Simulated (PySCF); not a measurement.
**GaH3 (SMILES [H][Ga]([H])[H]) at PBE0/LANL2DZ (core potential)**

Aim: the vertical singlet–triplet gap of GaH3 at PBE0/LANL2DZ (core potential), from 2 runs. 

The results are computed with PySCF 2.14.0.

9 further runs of the same task are left out: 9 set aside as unsound or not needed.

## (1) Starting point

The species is GaH3 (4 atoms), meant as a singlet with charge 0. As SMILES, `[H][Ga]([H])[H]`. The shape comes from GFN2-xTB, which is rough for such elements, and wasn't checked as a minimum.

Bond lengths: Ga1–H2 1.567 Å, Ga1–H3 1.567 Å, Ga1–H4 1.566 Å. Angles: H2–Ga1–H3 120.0°, H2–Ga1–H4 120.0°, H3–Ga1–H4 120.0°.

## (2) The energy at PBE0/LANL2DZ (core potential)

File calc.py:

```python
from pyscf import gto, dft

mol = gto.M(
    atom='Ga -0.000160 0.000060 0.001280; H 1.566090 -0.029140 0.013370; H -0.757820 1.371010 -0.018620; H -0.808110 -1.341930 0.003970',
    max_memory=1860,
    charge=0,
    basis='lanl2dz',
    spin=0,
    verbose=3,
    ecp={'Ga': 'lanl2dz'},
)

mf = dft.RKS(mol)
mf.xc = 'pbe0'
mf.grids.level = 5
mf.conv_tol = 1e-10
mf.kernel()
if not mf.converged:
    mf = mf.newton().run(mf.mo_coeff, mf.mo_occ)

e_final = mf.e_tot
print('E = %.10f Eh' % e_final)
```

The run is started by

```
$ OMP_NUM_THREADS=1 python calc.py
```

What it wrote:

```text
converged SCF energy = -3.80421206807107
E = -3.8042120681 Eh
```

It took 1.3 s on 1 thread of Arm Neoverse V1, shared host; peak memory 0.16 GiB.

## (3) The triplet

File calc.py:

```python
from pyscf import gto, dft

mol = gto.Mole()
mol.atom = '''
Ga    -0.000160     0.000060     0.001280
H      1.566090    -0.029140     0.013370
H     -0.757820     1.371010    -0.018620
H     -0.808110    -1.341930     0.003970
'''
mol.max_memory = 1860
mol.verbose = 4
mol.spin = 2
mol.ecp = {'Ga': 'lanl2dz'}
mol.basis = 'lanl2dz'
mol.build()

myscf = dft.UKS(mol)
myscf.xc = 'pbe0'
myscf.grids.level = 5
myscf.conv_tol = 1e-10
myscf.kernel()
if not myscf.converged:
    myscf = myscf.newton().run(myscf.mo_coeff, myscf.mo_occ)

e_final = myscf.e_tot
print(f'total energy: {e_final:.8f} hartree')
```

The run is started by

```
$ OMP_NUM_THREADS=1 python calc.py
```

What it wrote:

```text
PySCF version 2.14.0

[INPUT] num. atoms = 4
[INPUT] num. electrons = 6
[INPUT] charge = 0
[INPUT] spin (= nelec alpha-beta = 2S) = 2
[INPUT] symmetry False subgroup None
[INPUT] Mole.unit = angstrom
[INPUT] Symbol           X                Y                Z      unit          X                Y                Z       unit  Magmom
[INPUT]  1 Ga    -0.000160000000   0.000060000000   0.001280000000 AA   -0.000302356180   0.000113383567   0.002418849439 Bohr   0.0
[INPUT]  2 H      1.566090000000  -0.029140000000   0.013370000000 AA    2.959481186420  -0.055066619270   0.025265638285 Bohr   0.0
[INPUT]  3 H     -0.757820000000   1.371010000000  -0.018620000000 AA   -1.432072251718   2.590833414040  -0.035186700439 Bohr   0.0
[INPUT]  4 H     -0.808110000000  -1.341930000000   0.003970000000 AA   -1.527106578522  -2.535880178338   0.007502212715 Bohr   0.0

nuclear repulsion = 3.62536804124146
number of shells = 10
number of NR pGTOs = 24
number of NR cGTOs = 14
basis = lanl2dz
ecp = {'Ga': 'lanl2dz'}

[... 32 lines left out ...]
[... the frontier-level lines of each cycle are left out ...]
[... 1 line left out ...]
[... 5 lines left out ...]
[... 5 lines left out ...]
[... 5 lines left out ...]
[... 5 lines left out ...]
[... 5 lines left out ...]
[... 5 lines left out ...]
[... 5 lines left out ...]
[... 5 lines left out ...]
[... 5 lines left out ...]

cycle= 10 E= -3.62404218248941  delta_E= -4.61e-06  |g|= 0.000148  |ddm|= 0.0143


cycle= 11 E= -3.62404246641009  delta_E= -2.84e-07  |g|= 2.55e-05  |ddm|= 0.00382


cycle= 12 E= -3.62404247197396  delta_E= -5.56e-09  |g|= 1.4e-05  |ddm|= 0.000335


cycle= 13 E= -3.62404247419292  delta_E= -2.22e-09  |g|= 1.01e-06  |ddm|= 0.000421


cycle= 14 E= -3.62404247420178  delta_E= -8.86e-12  |g|= 2.67e-07  |ddm|= 2.64e-05


Extra cycle  E= -3.62404247420184  delta_E= -5.95e-14  |g|= 1.56e-07  |ddm|= 7.21e-07
converged SCF energy = -3.62404247420184  <S^2> = 2.0039689  2S+1 = 3.0026447
total energy: -3.62404247 hartree
```

Run time: 2.9 s. Hardware: 1 thread of Arm Neoverse V1, shared host; peak memory 0.18 GiB.

## (4) Outcome

Level: PBE0/LANL2DZ (core potential).

```
                                        quantity        value
                           singlet: total energy  -3.80421 Eh
                          singlet: dipole moment       0.01 D
                            singlet: HOMO energy     -8.71 eV
                            singlet: LUMO energy     -1.89 eV
                          singlet: HOMO–LUMO gap      6.82 eV
                           triplet: total energy  -3.62404 Eh
                          triplet: dipole moment       1.36 D
     triplet: HOMO energy (highest over α and β)     -4.28 eV
                                   triplet: ⟨S²⟩        2.004
vertical energy of the triplet above the singlet     4.903 eV
```

At this shape the triplet lies 4.90 eV (473 kJ/mol) above the singlet. Mulliken charges (triplet) run from -0.13 on Ga1 to +0.13 on H2.
